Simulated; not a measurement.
## CH5AlCl2Si, SMILES C[SiH2][Al]([Cl])[Cl]: a geometry optimisation, step by step

Computed with the DFT code, driven from Python.

Notebook, run cell by cell (the value of a cell's last expression is shown):

```python
import dft as az
import numpy as np
```

```python
system = (
    az.Crystal.molecule()
    .atom("C", (-0.7303, 0.1717, 1.384))
    .atom("Si", (0.2595, 0.8142, -0.0558))
    .atom("Al", (0.6118, -0.9733, -1.5545))
    .atom("Cl", (-0.1294, -2.957, -1.1033))
    .atom("Cl", (1.849, -0.6672, -3.3861))
    .atom("H", (-0.2457, -0.5841, 1.8996))
    .atom("H", (-0.9347, 1.0576, 2.0786))
    .atom("H", (-1.7093, -0.1456, 0.9813))
    .atom("H", (-0.4396, 1.9141, -0.7167))
    .atom("H", (1.5517, 1.3183, 0.4759))
)

model = (
    system.calculation()
    .basis(gaussian="6-31G*")
    .functional("pbe", dispersion="d4")
)
symbols = [site.symbol for site in system.cartesian_sites]
start = np.array([site.position_ang for site in system.cartesian_sites], dtype=float)
def progress(event):
    if event["event"] == "relax_step":
        row = event["data"]
        print(f"step {row['step']:3d}  E = {row['lagrangian_ev']:.6f} eV  max force {row['allowed_force_max_ev_ang']:.4f} eV/A")
```

```python
summary = model.relax(force_tolerance=0.02).session().plan().execute(on_event=progress).report
end = np.array(summary["positions_ang"])
```

    step   1  E = -40620.828025 eV  max force 2.9595 eV/A
    step   2  E = -40621.116066 eV  max force 0.8837 eV/A
    step   3  E = -40621.143495 eV  max force 0.1081 eV/A
    step   4  E = -40621.146107 eV  max force 0.0395 eV/A
    step   5  E = -40621.146438 eV  max force 0.0102 eV/A

```python
for key in ("converged", "free_energy_ev", "reference_energy_ev", "n_frozen", "n_occupied", "n_virtual"):
    print(f"{key:22s} {summary[key]}")
```

    converged              True
    free_energy_ev         -40621.146480543444
    reference_energy_ev    -40620.889904741256
    n_frozen               0
    n_occupied             [36, 36]
    n_virtual              [65, 65]

```python
print("bond        before    after (A)")
for i, j in [(0, 1), (0, 5), (0, 6), (0, 7), (1, 2), (1, 8), (1, 9), (2, 3), (2, 4)]:
    d0, d1 = (np.linalg.norm(xyz[i] - xyz[j]) for xyz in (start, end))
    print(f"{symbols[i]}{i}-{symbols[j]}{j}".ljust(10), f"{d0:8.4f} {d1:8.4f}")
```

    bond        before    after (A)
    C0-Si1       1.8616   1.8981
    C0-H5        1.0353   1.1024
    C0-H6        1.1441   1.1028
    C0-H7        1.1051   1.1023
    Si1-Al2      2.3591   2.4434
    Si1-H8       1.4613   1.5050
    Si1-H9       1.4855   1.5051
    Al2-Cl3      2.1652   2.1242
    Al2-Cl4      2.2314   2.1209

Reading the output:
- Total energies depend on the basis set; only differences at equal settings carry meaning.
- The end point is the stationary point reached from this start; no frequency run checks that it is a minimum, and the basis set is modest.
- Total less reference energy is the dispersion correction.
- Wall time of the script: 13 s on 1 thread of Intel(R) Xeon(R) 6975P-C (Granite Rapids), on a shared host, peak memory 0.23 GiB.

(Lines on the test bed's own set-up are left out of the output.)
